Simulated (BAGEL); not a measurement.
# PBE0/6-311+G(d,p) (density fitting with qzvpp-jkfit) run of C2H2BF (SMILES C#CBF)

Aim: the energy change on altering one bond length of C2H2BF at PBE0/6-311+G** (density fitting with qzvpp-jkfit), from 2 runs. 

Program for the calculation: BAGEL 1.2.2.

21 further runs of the same task are left out: 21 set aside as unsound or not needed.

### Step 1. The molecule

C2H2BF has 6 atoms, charge 0, and is taken as a singlet. SMILES: `C#CBF`. The shape is that of a PBE0-D4/def2-TZVP optimisation.

Bond lengths: C1–C2 1.206 Å, C2–B3 1.520 Å, B3–F4 1.320 Å, C1–H5 1.066 Å, B3–H6 1.195 Å. Angles: C1–C2–B3 177.2°, C2–B3–F4 119.6°, C2–C1–H5 179.5°, C2–B3–H6 122.2°, F4–B3–H6 118.2°.

### Step 2. A single-point energy at PBE0/6-311+G(d,p) (density fitting with qzvpp-jkfit)

Input file dft.json:

```json
{ "bagel": [

{
  "title": "molecule",
  "basis": "6-311+gss.json",
  "df_basis": "qzvpp-jkfit",
  "angstrom": true,
  "geometry": [
    { "atom": "C", "xyz": [   -0.021100,    0.988400,   -1.258500 ] },
    { "atom": "C", "xyz": [    0.000900,    0.222400,   -0.327200 ] },
    { "atom": "B", "xyz": [    0.026000,   -0.684600,    0.891800 ] },
    { "atom": "F", "xyz": [    0.064900,   -1.994400,    0.729000 ] },
    { "atom": "H", "xyz": [   -0.040400,    1.658500,   -2.087600 ] },
    { "atom": "H", "xyz": [    0.011700,   -0.254300,    2.006400 ] }
  ]
},
{
  "title": "ks",
  "xc_func": "pbe0"
},
{
  "title": "print",
  "file": "orbitals.molden",
  "orbitals": true
}

]}
```

The basis set 6-311+G** is read from a file made from the Basis Set Exchange's data (not shown).

Command:

```bash
BAGEL_NUM_THREADS=1 BAGEL dft.json > dft.out
```

The log of the run:

```text
* using 1 threads per process

  ===============================================================
  ===============================================================

  *** Geometry ***

  { "atom" : "C", "xyz" : [     -0.039873,      1.867805,     -2.378220 ] },
  { "atom" : "C", "xyz" : [      0.001701,      0.420275,     -0.618318 ] },
  { "atom" : "B", "xyz" : [      0.049133,     -1.293707,      1.685258 ] },
  { "atom" : "F", "xyz" : [      0.122643,     -3.768870,      1.377610 ] },
  { "atom" : "H", "xyz" : [     -0.076345,      3.134111,     -3.944992 ] },
  { "atom" : "H", "xyz" : [      0.022110,     -0.480557,      3.791546 ] },

  Number of auxiliary basis functions:      338

  Since a DF basis is specified, we compute 2- and 3-index integrals:
    o Being stored without compression. Storage requirement is 0.027 GB

  Number of basis functions:      100
  Number of electrons      :       28

    * METHOD: MOLECULE                             0.17

  *** Kohn-Sham DFT ***

    * Removing 9315 points whose weight is below 1.00e-10
    * Grid points: 80121

  === Nuclear Repulsion ===
    82.5902523211

       - DIIS with orbital gradients will be used.

  === KS iteration (pbe0 / 6-311+gss.json) ===
      0       -165.39742741          0.21731709           0.50
      1       -150.59218520          0.16484661           0.49
      2       -155.09027500          0.21660893           0.46
      3       -191.01901592          0.12960236           0.34
      4       -197.53444661          0.08572185           0.33
      5       -201.45361612          0.03808761           0.40
      6       -201.25851340          0.04809306           0.35
      7       -201.89153498          0.00956785           0.49
      8       -201.91225906          0.00330214           0.51
      9       -201.91487075          0.00083202           0.52
     10       -201.91504940          0.00011610           0.49
     11       -201.91505297          0.00002802           0.51
     12       -201.91505318          0.00000633           0.52
     13       -201.91505320          0.00000074           0.51
     14       -201.91505320          0.00000036           0.51
     15       -201.91505320          0.00000013           0.36
     16       -201.91505320          0.00000002           0.37
     17       -201.91505320          0.00000003           0.36
     18       -201.91505320          0.00000000           0.37
    * SCF iteration converged.

    * Permanent dipole moment:
           (    0.017692,    -0.600844,     0.277311) a.u.

    * METHOD: KS                                   8.96

    * METHOD: PRINT                                0.02

  ===============================================================
```

Wall time 9.6 s (1 thread of Intel Xeon Platinum 8488C (Sapphire Rapids), shared host); peak memory 0.37 GiB.

### Step 3. The distorted shape at the same level

Input file dft.json:

```json
{ "bagel": [

{
  "title": "molecule",
  "basis": "6-311+gss.json",
  "df_basis": "qzvpp-jkfit",
  "angstrom": "true",
  "geometry": [
    { "atom": "C", "xyz": [   -0.026934,    1.184851,   -1.234082 ] },
    { "atom": "C", "xyz": [   -0.004934,    0.418851,   -0.302782 ] },
    { "atom": "B", "xyz": [    0.020166,   -0.488149,    0.916218 ] },
    { "atom": "F", "xyz": [    0.064900,   -1.994400,    0.729000 ] },
    { "atom": "H", "xyz": [   -0.046234,    1.854951,   -2.063182 ] },
    { "atom": "H", "xyz": [    0.005866,   -0.057849,    2.030818 ] }
  ]
},
{ "title": "ks", "xc_func": "pbe0" },
{ "title": "print", "file": "orbitals.molden", "orbitals": "true" }

]}
```

The basis set 6-311+G** is read from a file made from the Basis Set Exchange's data (not shown).

Command:

```bash
BAGEL_NUM_THREADS=1 BAGEL dft.json > dft.out
```

The log of the run:

```text
* using 1 threads per process

  ===============================================================
  ===============================================================

  *** Geometry ***

  { "atom" : "C", "xyz" : [     -0.050898,      2.239044,     -2.332077 ] },
  { "atom" : "C", "xyz" : [     -0.009324,      0.791514,     -0.572175 ] },
  { "atom" : "B", "xyz" : [      0.038108,     -0.922468,      1.731401 ] },
  { "atom" : "F", "xyz" : [      0.122643,     -3.768870,      1.377610 ] },
  { "atom" : "H", "xyz" : [     -0.087370,      3.505349,     -3.898849 ] },
  { "atom" : "H", "xyz" : [      0.011085,     -0.109319,      3.837690 ] },

  Number of auxiliary basis functions:      338

  Since a DF basis is specified, we compute 2- and 3-index integrals:
    o Being stored without compression. Storage requirement is 0.027 GB

  Number of basis functions:      100
  Number of electrons      :       28

    * METHOD: MOLECULE                             0.18

  *** Kohn-Sham DFT ***

    * Removing 9077 points whose weight is below 1.00e-10
    * Grid points: 80359

  === Nuclear Repulsion ===
    78.9679428230

       - DIIS with orbital gradients will be used.

  === KS iteration (pbe0 / 6-311+gss.json) ===
      0       -166.36241983          0.21074481           0.33
      1       -153.15414586          0.15780530           0.36
      2       -155.54016994          0.21057170           0.37
      3       -190.14997097          0.13332656           0.35
      4       -196.26527328          0.09475004           0.37
      5       -201.31486925          0.04268474           0.37
      6       -201.37175048          0.04402578           0.35
      7       -201.87601113          0.00850656           0.39
      8       -201.89545255          0.00077292           0.42
      9       -201.89561018          0.00040882           0.42
     10       -201.89564228          0.00023935           0.38
     11       -201.89565747          0.00002810           0.46
     12       -201.89565770          0.00000409           0.39
     13       -201.89565770          0.00000099           0.44
     14       -201.89565770          0.00000021           0.42
     15       -201.89565770          0.00000004           0.40
     16       -201.89565770          0.00000005           0.33
     17       -201.89565770          0.00000000           0.34
    * SCF iteration converged.

    * Permanent dipole moment:
           (    0.030990,    -1.052382,     0.324282) a.u.

    * METHOD: KS                                   7.38

    * METHOD: PRINT                                0.02

  ===============================================================
```

It took 8.1 s on 1 thread of Intel Xeon Platinum 8488C (Sapphire Rapids), shared host; peak memory 0.37 GiB.

### Step 4. Outcome

Level: PBE0/6-311+G** (density fitting with qzvpp-jkfit).

```
                                                         quantity          value
                                        first shape: total energy  -201.91505 Eh
                                       first shape: dipole moment         1.68 D
                                         first shape: HOMO energy       -8.67 eV
                                         first shape: LUMO energy       -1.96 eV
                                       first shape: HOMO–LUMO gap        6.71 eV
                                    distorted shape: total energy  -201.89566 Eh
                                   distorted shape: dipole moment         2.80 D
                                     distorted shape: HOMO energy       -8.96 eV
                                     distorted shape: LUMO energy       -2.52 eV
                                   distorted shape: HOMO–LUMO gap        6.44 eV
energy change with the B3–F4 bond stretched from 1.320 to 1.519 Å       0.528 eV
```

**Reading.** With the B3–F4 bond stretched from 1.320 to 1.519 Å the energy rises by 0.53 eV (50.9 kJ/mol). The first shape isn't relaxed at this level, so the change isn't measured from a minimum.
